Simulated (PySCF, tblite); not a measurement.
# C4H9OSSe radical: geometry, infrared bands and EPR parameters

What infrared bands and EPR parameters should C4H9OSSe radical (`[CH2]C[Se]C[S@@](C)=O`) show?

Computed with tblite 0.8.0 and PySCF 2.14.0, with density-fitted response routines of our own, on a single molecule in the gas phase. Atoms count from 0, in the outputs and in this text.

## (1) Starting geometry

16 atoms, charge 0, multiplicity 2; geometry from: force field or distance geometry start.

Bonds of the start (Å): C0–C1 1.50, C1–Se2 1.95, Se2–C3 1.96, C3–S4 1.79, S4–C5 1.77, S4–O6 1.50, C0–H7 1.12, C0–H8 1.13, C1–H9 1.11, C1–H10 1.11, C3–H11 1.13, C3–H12 1.09, C5–H13 1.11, C5–H14 1.11, C5–H15 1.11.

## (2) Geometry optimisation with GFN2-xTB

The job: settings as JSON, then the geometry in Å.

```
{"job": {"kind": "relax", "xc": "GFN2-xTB", "basis": "xTB"}, "charge": 0, "multiplicity": 2}
C     -2.648800     0.673000    -0.257600
C     -2.368700    -0.801700    -0.264900
Se    -0.469100    -1.197900    -0.107000
C      0.630500     0.139700    -1.016300
S      1.633500     0.883500     0.262600
C      2.690200    -0.235400     1.127800
O      2.230900     2.205300    -0.108200
H     -2.297500     1.183800     0.674300
H     -3.769500     0.794200    -0.317900
H     -2.903800    -1.234500     0.608700
H     -2.762400    -1.281200    -1.185900
H      1.293800    -0.452800    -1.708100
H      0.040600     0.846500    -1.596800
H      2.129700    -0.656100     1.983300
H      2.911600    -1.094400     0.459400
H      3.651600     0.237000     1.435300
```

Run with:

```
> OMP_NUM_THREADS=1 python probes_run.py task.json out
```

The driver reads the jobs from task.json and runs them one after another.

Standard output:

```text
step      E/eV     max force
  0    -637.94398    6.415
  1    -638.77558    3.642
  2    -639.15906    1.148
  3    -639.25213    0.931
  4    -639.32673    0.654
  5    -639.38937    0.793
  6    -639.45164    0.759
  7    -639.51411    0.772
  8    -639.56345    0.562
  9    -639.60314    0.476
 10    -639.63377    0.314
 11    -639.64964    0.268
 12    -639.66146    0.257
 13    -639.67576    0.346
 14    -639.69059    0.430
 15    -639.70678    0.394
 16    -639.72506    0.322
 17    -639.74613    0.363
 18    -639.77062    0.399
 19    -639.79766    0.523
 20    -639.80859    0.801
 21    -639.84190    0.503
 22    -639.87914    0.656
 23    -639.94579    0.752
 24    -639.99070    0.747
 25    -640.03065    0.601
 26    -640.08462    0.711
 27    -640.09953    1.418
 28    -640.14362    0.551
 29    -640.17657    0.405
 30    -640.20780    0.418
 31    -640.22934    0.357
 32    -640.25374    0.379
 33    -640.27483    0.379
 34    -640.29315    0.366
 35    -640.31139    0.336
 36    -640.32856    0.281
 37    -640.33962    0.278
 38    -640.34715    0.260
 39    -640.35438    0.288
 40    -640.36063    0.243
 41    -640.36537    0.193
 42    -640.37014    0.195
 43    -640.37588    0.197
 44    -640.38188    0.202
 45    -640.38681    0.145
 46    -640.39056    0.154
 47    -640.39393    0.148
 48    -640.39731    0.129
 49    -640.39990    0.105
 50    -640.40129    0.094
 51    -640.40217    0.067
 52    -640.40300    0.087
 53    -640.40385    0.104
 54    -640.40469    0.080
 55    -640.40541    0.063
 56    -640.40598    0.060
 57    -640.40650    0.062
 58    -640.40715    0.067
 59    -640.40808    0.081
 60    -640.40929    0.080
 61    -640.41056    0.077
 62    -640.41173    0.079
 63    -640.41288    0.088
 64    -640.41418    0.107
 65    -640.41588    0.120
 66    -640.41779    0.116
 67    -640.41960    0.100
 68    -640.42133    0.098
 69    -640.42314    0.096
 70    -640.42532    0.099
 71    -640.42777    0.087
 72    -640.42959    0.088
 73    -640.42794    0.262
 74    -640.43118    0.079
 75    -640.43176    0.070
 76    -640.43394    0.067
 77    -640.43453    0.059
 78    -640.43526    0.058
 79    -640.43586    0.050
 80    -640.43682    0.058
 81    -640.43779    0.065
 82    -640.43834    0.054
 83    -640.43854    0.062
 84    -640.43881    0.055
 85    -640.43902    0.045
 86    -640.43934    0.035
 87    -640.43955    0.044
 88    -640.43982    0.036
 89    -640.43999    0.036
 90    -640.44013    0.034
 91    -640.44027    0.030
 92    -640.44048    0.029
 93    -640.44074    0.049
 94    -640.44105    0.046
 95    -640.44148    0.055
 96    -640.44203    0.059
 97    -640.44258    0.068
 98    -640.44334    0.076
 99    -640.44415    0.068
100    -640.44504    0.065
101    -640.44590    0.070
102    -640.44672    0.100
103    -640.44754    0.170
104    -640.44838    0.176
105    -640.44969    0.066
106    -640.45076    0.051
107    -640.45106    0.045
108    -640.45118    0.030
109    -640.45127    0.023
110    -640.45133    0.023
111    -640.45141    0.025
112    -640.45155    0.043
113    -640.45181    0.057
114    -640.45221    0.066
115    -640.45273    0.049
116    -640.45329    0.050
117    -640.45389    0.051
118    -640.45460    0.059
119    -640.45555    0.092
120    -640.45607    0.135
121    -640.45739    0.058
122    -640.45805    0.069
123    -640.45889    0.093
124    -640.45932    0.110
125    -640.45963    0.052
126    -640.45989    0.052
127    -640.46003    0.024
128    -640.46015    0.025
129    -640.46029    0.038
130    -640.46050    0.043
131    -640.46063    0.039
132    -640.46076    0.035
133    -640.46092    0.044
134    -640.46115    0.037
135    -640.46153    0.058
136    -640.46203    0.071
137    -640.46257    0.067
138    -640.46314    0.054
139    -640.46371    0.051
140    -640.46436    0.061
141    -640.46497    0.058
142    -640.46538    0.044
143    -640.46553    0.064
144    -640.46559    0.037
145    -640.46568    0.023
146    -640.46573    0.028
147    -640.46580    0.027
148    -640.46589    0.029
149    -640.46604    0.031
150    -640.46632    0.042
151    -640.46683    0.054
152    -640.46756    0.067
153    -640.46836    0.075
154    -640.46907    0.090
155    -640.47014    0.080
156    -640.47085    0.065
157    -640.47121    0.142
158    -640.47190    0.054
159    -640.47214    0.044
160    -640.47252    0.056
161    -640.47273    0.048
162    -640.47297    0.028
163    -640.47308    0.059
164    -640.47325    0.031
165    -640.47336    0.024
166    -640.47357    0.057
167    -640.47375    0.030
168    -640.47391    0.026
169    -640.47410    0.036
170    -640.47417    0.019
171    -640.47428    0.018
172    -640.47444    0.029
173    -640.47455    0.027
174    -640.47471    0.031
175    -640.47479    0.032
176    -640.47483    0.059
177    -640.47497    0.018
178    -640.47505    0.016
179    -640.47513    0.069
180    -640.47527    0.018
181    -640.47533    0.017
182    -640.47523    0.079
183    -640.47544    0.012
184    -640.47547    0.008
```

Hardware: 1 thread of Arm Neoverse V2, shared host.

Step by step: (not every step is listed)

```
step  energy from step 0 (eV)  largest force (eV/Å)
   0                   0.0000                6.4153
   1                  -0.8316                3.6420
   2                  -1.2151                1.1477
   3                  -1.3081                0.9314
   4                  -1.3827                0.6545
   5                  -1.4454                0.7934
   6                  -1.5077                0.7588
   7                  -1.5701                0.7719
   8                  -1.6195                0.5616
  25                  -2.0867                0.6005
  42                  -2.4262                0.1949
  59                  -2.4641                0.0814
  76                  -2.4900                0.0666
  93                  -2.4968                0.0488
 110                  -2.5073                0.0231
 127                  -2.5160                0.0244
 144                  -2.5216                0.0367
 161                  -2.5287                0.0481
 178                  -2.5311                0.0158
 179                  -2.5312                0.0688
 180                  -2.5313                0.0185
 181                  -2.5313                0.0175
 182                  -2.5312                0.0793
 183                  -2.5315                0.0122
 184                  -2.5315                0.0084
```

Distances of close pairs at the start and the end, largest changes first:

```
  bond  before (Å)  after (Å)  change (Å)
C1–Se2       1.947      3.797      +1.850
 C0–C1       1.501      1.317      -0.184
 C3–S4       1.787      1.876      +0.089
 S4–C5       1.766      1.839      +0.073
 C0–H8       1.129      1.078      -0.051
 C0–H7       1.119      1.078      -0.041
C3–H11       1.127      1.088      -0.038
 S4–O6       1.497      1.460      -0.037
```

The end geometry stands in the next job.

## (3) Vibrational analysis with GFN2-xTB

The job: settings as JSON, then the geometry in Å.

```
{"job": {"kind": "ir", "xc": "GFN2-xTB", "basis": "xTB"}, "charge": 0, "multiplicity": 2}
C     -2.506271     0.917064    -0.073394
C     -2.691613    -0.386636    -0.089801
Se     0.497629    -2.403763    -0.513454
C      0.730359    -0.553088    -0.984928
S      0.851023     0.555859     0.523607
C      2.505537    -0.036347     1.065279
O      1.072984     1.884832    -0.038435
H     -1.809386     1.391628     0.598170
H     -3.045213     1.575758    -0.734991
H     -2.158375    -1.051908     0.571620
H     -3.391227    -0.855329    -0.762811
H      1.633342    -0.408806    -1.575039
H     -0.142771    -0.200129    -1.531969
H      2.437028    -1.092557     1.304298
H      3.231321     0.143541     0.279487
H      2.778036     0.528826     1.950950
```

Standard output:

```text
mode    cm-1     km/mol
  1     -31.0      0.21
  2     -10.4      0.36
  3      25.1      0.10
  4      42.1      2.19
  5      77.3      7.94
  6      90.5      1.49
  7     118.2      0.90
  8     130.4      5.67
  9     158.2      2.57
 10     246.3     13.24
 11     281.9      4.49
 12     347.4     11.86
 13     609.5     60.42
 14     618.3     38.17
 15     668.6     44.41
 16     715.3     38.28
 17     839.6      2.60
 18     877.3      1.15
 19     878.9     21.09
 20     886.6     21.81
 21     990.5      6.55
 22    1026.3     49.21
 23    1037.4      0.76
 24    1075.3      6.84
 25    1136.9    266.96
 26    1177.1      0.22
 27    1287.3      8.11
 28    1360.2     21.49
 29    1389.5      0.97
 30    1418.2      0.05
 31    1425.8      5.53
 32    1448.7      7.50
 33    1701.7      0.32
 34    2977.7      3.11
 35    2985.2      0.44
 36    3044.4      1.80
 37    3062.7      2.12
 38    3064.1      3.71
 39    3082.4     21.15
 40    3097.6     13.65
 41    3102.2      3.27
 42    3126.1     86.67
```

Hardware: 1 thread of Arm Neoverse V2, shared host.

The strongest bands and the atoms that carry them (share of the mass-weighted mode):

```
cm⁻¹  km/mol                                  atoms
 610    60.4                       C3 58 %, S4 28 %
 618    38.2                      C3 74 %, Se2 10 %
 669    44.4                       C5 45 %, S4 25 %
 715    38.3            H11 28 %, H12 26 %, C3 21 %
 887    21.8  H13 43 %, C5 19 %, H14 17 %, H15 13 %
1026    49.2    H8 23 %, H9 23 %, H7 20 %, H10 19 %
1137   267.0                       O6 62 %, S4 34 %
3126    86.7             H7 32 %, H8 28 %, H10 22 %
```

The optimised geometry no longer has the bonds of the starting formula, so what follows describes that rearranged structure.

## (4) EPR parameters: B3LYP/def2-TZVP-core+pcH-1

Settings changed since step 3:

```diff
@@ -1,2 +1,2 @@
-{"job": {"kind": "ir", "xc": "GFN2-xTB", "basis": "xTB"}, "charge": 0, "multiplicity": 2}
+{"job": {"kind": "epr", "basis": "pcH-1"}, "charge": 0, "multiplicity": 2}
 C     -2.506271     0.917064    -0.073394
```

Method: UKS B3LYP, def2-TZVP-core on Se, pcH-1 on C H O S, non-relativistic, mean-field spin-orbit, GIAO.

Standard output:

```text
UKS, coarse grid
  cycle   1  E = -3032.54668231  |g| = 1.61e+00
  cycle   2  E = -3030.57975814  |g| = 2.13e+00
  cycle   3  E = -3032.14565963  |g| = 1.21e+00
  cycle   4  E = -3032.74028968  |g| = 2.58e-01
  cycle   5  E = -3032.75778612  |g| = 1.73e-01
  cycle   6  E = -3032.77191250  |g| = 3.76e-02
  cycle   7  E = -3032.77246908  |g| = 1.88e-02
  cycle   8  E = -3032.77264063  |g| = 4.38e-03
  cycle   9  E = -3032.77264507  |g| = 1.70e-03
  cycle  10  E = -3032.77264871  |g| = 6.17e-04
UKS, final grid
  cycle   1  E = -3032.77272144  |g| = 9.18e-04
  cycle   2  E = -3032.77272044  |g| = 1.83e-03
  cycle   3  E = -3032.77272183  |g| = 2.03e-04
  cycle   4  E = -3032.77272185  |g| = 7.04e-05
  cycle   5  E = -3032.77272188  |g| = 6.30e-05
  cycle   6  E = -3032.77272191  |g| = 5.24e-05
  cycle   7  E = -3032.77272194  |g| = 5.00e-05
  cycle   8  E = -3032.77272198  |g| = 4.91e-05
  cycle   9  E = -3032.77272211  |g| = 4.70e-05
  cycle  10  E = -3032.77272246  |g| = 2.59e-05
  cycle  11  E = -3032.77272251  |g| = 1.67e-05
  cycle  12  E = -3032.77272253  |g| = 1.13e-05
  cycle  13  E = -3032.77272253  |g| = 6.19e-06
E = -3032.77272253 Eh   <S^2> = 0.7528 (exact 0.7500)
g shifts (ppm)      1          2          3
  rmc          -236       -236       -236
  gc            -37         45         51
  oz_so         811      83451    4625964
  total         541      83371    4626138
hyperfine (MHz)  atom isotope    a_iso     a_fc   dipolar eigenvalues
    0   13C       0.80       0.80     -0.46      0.02      0.44
    1   13C       2.21       2.21     -0.58     -0.56      1.13
    2  77Se     -38.05     -38.05   -417.76   -411.89    829.65
    3   13C     -14.25     -14.25     -2.57     -2.07      4.64
    4   33S      -2.81      -2.81     -0.77     -0.51      1.28
    5   13C       2.79       2.79     -1.16     -0.50      1.66
    6   17O      -0.59      -0.59     -3.42      1.49      1.93
    7    1H       0.16       0.16     -0.89     -0.56      1.45
    8    1H       0.42       0.42     -0.63     -0.56      1.19
    9    1H       2.75       2.75     -2.94     -2.24      5.18
   10    1H       0.06       0.06     -1.28     -1.13      2.41
   11    1H      34.12      34.12     -3.83     -2.19      6.02
   12    1H      74.24      74.24     -4.55     -1.96      6.52
   13    1H       3.16       3.16     -4.22     -2.59      6.81
   14    1H       0.44       0.44     -1.48     -1.23      2.71
   15    1H      -0.39      -0.39     -1.15     -0.87      2.02
```

Run time: 4.3 min. Hardware: 1 thread of Arm Neoverse V2, shared host; peak memory 1.5 GiB.

Principal g values 2.00286, 2.08569, 6.62846; g(iso) = 3.57234, against 2.00232 for a free electron. They are not to be trusted: the run shows nearly degenerate orbitals, where second-order g theory doesn't apply.

Hyperfine couplings, nucleus by nucleus at this fixed geometry (no averaging over rotations):

```
nuclei  isotope  a(iso) (MHz)  a(iso) (G, at g = 2.0023)  largest dipolar term (MHz)
   H12       1H          74.2                       26.5                         6.5
   Se2     77Se         -38.0                      -13.6                       829.7
   H11       1H          34.1                       12.2                         6.0
    C3      13C         -14.3                       -5.1                         4.6
   H13       1H           3.2                        1.1                         6.8
    S4      33S          -2.8                       -1.0                         1.3
    C5      13C           2.8                        1.0                         1.7
    H9       1H           2.7                        1.0                         5.2
    C1      13C           2.2                        0.8                         1.1
    C0      13C           0.8                        0.3                        -0.5
    O6      17O          -0.6                       -0.2                        -3.4
   H14       1H           0.4                        0.2                         2.7
    H8       1H           0.4                        0.1                         1.2
   H15       1H          -0.4                       -0.1                         2.0
```

Mulliken spin populations:

C0 0.00; C1 0.00; Se2 0.98; C3 -0.04; S4 0.00; C5 0.01; O6 0.01; H7 0.00; H8 0.00; H9 0.00; H10 0.00; H11 0.01; H12 0.03; H13 0.00; H14 0.00; H15 0.00

Orbitals, density, ELF and potential are computed afterwards from the orbital file.

ELF in a plane through or near 7 of the atoms.

Values, 10 rows by 14 columns:
```
0.00 0.00 0.00 0.00 0.00 0.00 0.00 0.00 0.00 0.00 0.00 0.00 0.00 0.00
0.00 0.00 0.00 0.00 0.00 0.00 0.00 0.00 0.00 0.00 0.00 0.00 0.00 0.00
0.00 0.00 0.00 0.01 0.00 0.06 0.07 0.00 0.05 0.29 0.03 0.01 0.00 0.00
0.00 0.00 0.06 0.63 0.08 0.24 0.38 0.08 0.82 0.99 0.44 0.23 0.02 0.00
0.00 0.00 0.09 0.61 0.53 0.55 0.44 0.80 0.20 0.68 0.30 0.29 0.03 0.00
0.00 0.00 0.12 0.60 0.59 0.37 0.57 0.16 0.05 0.65 0.25 0.54 0.05 0.00
0.00 0.00 0.01 0.10 0.05 0.26 0.61 0.44 0.03 0.31 0.85 1.00 0.49 0.00
0.00 0.00 0.00 0.00 0.29 0.69 0.39 0.34 0.47 0.01 0.05 0.28 0.00 0.00
0.00 0.00 0.00 0.00 0.34 0.81 0.79 0.81 0.44 0.01 0.00 0.00 0.00 0.00
0.00 0.00 0.00 0.00 0.02 0.23 0.42 0.26 0.03 0.00 0.00 0.00 0.00 0.00
```
The map spans 12.0 Å across and 10.1 Å up, centred on the molecule. Atoms in the plane (x, y in Å): C0 (2.5, 0.9), C1 (2.6, -0.3), Se2 (-0.5, -2.4), S4 (-0.9, 0.7), C5 (-2.7, 0.3), H7 (1.7, 1.5), H10 (3.4, -1.0).

On the surface of density 0.002 e/bohr³ the electrostatic potential runs from -1.95 V near O6 to 1.17 V near H11.

The spin density lies nearest to Se2 85 %.

## (5) Outcome

```
                                                                  quantity                                            value
                                 strongest single infrared mode (GFN2-xTB)                            1137 cm⁻¹, 267 km/mol
                                              zero-point energy (GFN2-xTB)                                    73.8 kcal/mol
                                                            g(iso) (B3LYP)                                          3.57234
                                                                      ⟨S²⟩                               0.753 (exact 0.75)
                                                            largest a(iso)                              1H on H12, 74.2 MHz
potential on the surface of density 0.002 e/bohr³, 1st and 99th percentile                               -1.95 V and 1.17 V
                                             property runs in this session  1, of which 0 failed and 1 gave unsound results
```

**Reading.** Relaxing lowered the energy by 2.531 eV in 184 steps; the close pair that moved most is C1–Se2, from 1.947 to 3.797 Å. The frame itself reshapes: C1···Se2 goes from 1.95 to 3.80 Å. The lowest mode is imaginary (31i cm⁻¹), so the xTB geometry is not a minimum: the zero-point energy counts the real modes alone, and all values at this geometry belong to a saddle point. The strongest single mode, at 1137 cm⁻¹, moves mainly O6 and S4. GFN2-xTB is a fitted tight-binding method: band positions and strengths are rough. Its intensities can rank the bands wrongly. The structure rearranged or came apart on optimisation; the results belong to the end geometry, not to the formula as drawn. Se2 carries the largest spin population, 0.98 e. The isotropic g lies 1570.0 ppt above the free-electron value. These values are not to be trusted: the run shows nearly degenerate orbitals, where second-order g theory doesn't apply. The hyperfine terms hold no scalar relativity, which the heavier nuclei need. Their spin-orbit part is missing too, as the state is near-degenerate.
